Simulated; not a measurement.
# HfSiO4: properties at the relaxed cell

One table from this session's results is given with a row withheld; the runs are named, their logs left out.

Program: an electronic-structure code. Level of theory: DFT PBE, scalar-relativistic, plane waves, PAW. These are calculated values, not measurements.

1 further run of the same task is left out (set aside as unsound or not needed).

### The starting structure

It takes space group I4_1/amd (No. 141, tetragonal). The conventional cell has a = 6.645 Å, b = 6.645 Å, c = 6.014 Å, α = 90.00°, β = 90.00°, γ = 90.00°. Around Hf (site symmetry -4m2) lie 8 O at 2.14 to 2.28 Å. Si (site symmetry -4m2) is surrounded by 4 O at 1.64 Å. O (site symmetry m) has 1 Si at 1.64 Å and 2 Hf at 2.14 to 2.28 Å as nearest neighbours.

As a file:

```cif
data_structure
_symmetry_space_group_name_H-M 'P 1'
_symmetry_Int_Tables_number 1
_cell_length_a 5.5789
_cell_length_b 5.5789
_cell_length_c 5.5789
_cell_angle_alpha 106.891
_cell_angle_beta 106.891
_cell_angle_gamma 114.765
_cell_volume 132.81
loop_
_atom_site_label
_atom_site_type_symbol
_atom_site_fract_x
_atom_site_fract_y
_atom_site_fract_z
_atom_site_occupancy
Hf1 Hf 0.75000 0.25000 0.50000 1
Hf2 Hf 0.00000 0.00000 0.00000 1
Si1 Si 0.25000 0.75000 0.50000 1
Si2 Si 0.50000 0.50000 0.00000 1
O1 O 0.13474 0.31893 0.81581 1
O2 O 0.06893 0.75313 0.68419 1
O3 O 0.50313 0.31893 0.18419 1
O4 O 0.06893 0.38474 0.31581 1
O5 O 0.61526 0.93107 0.68419 1
O6 O 0.68107 0.86526 0.18419 1
O7 O 0.24687 0.93107 0.31581 1
O8 O 0.68107 0.49687 0.81581 1
```

It is the result of an earlier relaxation at this level (volume 11.07 Å³/atom; gap on the mesh: 5.33 eV).

The first run:

File input.yaml:

```yaml
crystal:
  lattice:
    - [-3.3227451987, 3.3227451987, 3.0072237606]
    - [3.3227451987, -3.3227451987, 3.0072237606]
    - [3.3227451987, 3.3227451987, -3.0072237606]
  atoms:
    - { symbol: Hf, position: [0.75, 0.25, 0.5] }
    - { symbol: Hf, position: [0.0, 0.0, 0.0] }
    - { symbol: Si, position: [0.25, 0.75, 0.5] }
    - { symbol: Si, position: [0.5, 0.5, 0.0] }
    - { symbol: O, position: [0.1347369477, 0.3189317715, 0.8158051761] }
    - { symbol: O, position: [0.0689317715, 0.7531265954, 0.6841948239] }
    - { symbol: O, position: [0.5031265954, 0.3189317715, 0.1841948239] }
    - { symbol: O, position: [0.0689317715, 0.3847369477, 0.3158051761] }
    - { symbol: O, position: [0.6152630523, 0.9310682285, 0.6841948239] }
    - { symbol: O, position: [0.6810682285, 0.8652630523, 0.1841948239] }
    - { symbol: O, position: [0.2468734046, 0.9310682285, 0.3158051761] }
    - { symbol: O, position: [0.6810682285, 0.4968734046, 0.8158051761] }
basis:
  ecutwfc: 500
kpoints:
  mp_grid: { grid: [6, 6, 6] }
  band_path:
    path:
      - [[0.0, 0.0, 0.0], [0.0, 0.0, 0.5], [-0.5, 0.5, 0.5], [0.0, 0.0, 0.0], [0.45477523, 0.45477523, -0.45477523]]
      - [[-0.45477523, 0.54522477, 0.45477523], [-0.5, 0.5, 0.5]]
      - [[0.0, 0.0, 0.5], [0.25, 0.25, 0.25], [0.0, 0.5, 0.0], [0.0, 0.0, 0.0]]
    npoints: 10
hamiltonian:
  xc: r2scan
scf:
  occupations: { method: gaussian, width: 0.02 }
  n_extra_bands: 30
output:
  forces: true
  stress: true
  eigenvalues: true
  populations: true
  dos: { projected: true, de: 0.02, nscf_kmesh: { grid: [9, 9, 9] } }
  bader: false
  write_density: true
  write_potential: true
  elf: true
  volumetric_format: npy
```

The run is started by

```console
> dft run input.yaml --threads 2 --pin off --max-ram 5120MiB --backend cpu --events-out ev --progress --plain --runs-dir out
```

Steps of the session up to this table: The same geometry with r2SCAN; The same geometry with PBE with spin-orbit coupling; Level of theory: LDA.

One of the session's tables, all rows but one given; the rest of the session is left out.

| level | gap (eV) | pressure (GPa) |
| --- | --- | --- |
| PBE | 5.31 | 0.0 |
| r2SCAN | 5.87 | -6.3 |
| PBE with spin-orbit coupling | 5.30 | -0.1 |
| LDA | ? | ? |

Estimate the missing values for LDA.

The run gave: gap (eV): 5.13; pressure (GPa): -11.8. In the column «gap (eV)» it is the lowest.

All at the geometry relaxed with the first.

Cost: 5 of the runs behind this (inputs of 12 atoms) took 7.9 s to 6 min of wall time each (median 89 s), on 2 threads of Arm Neoverse V1. Among them: LDA single point, 55 s; r2SCAN single point, 89 s; PBE cell relaxation, 93 s; PBE single point with spin-orbit coupling, 6 min. Each time covers all that its run computed. The hosts were shared with other jobs. The program was a development build.
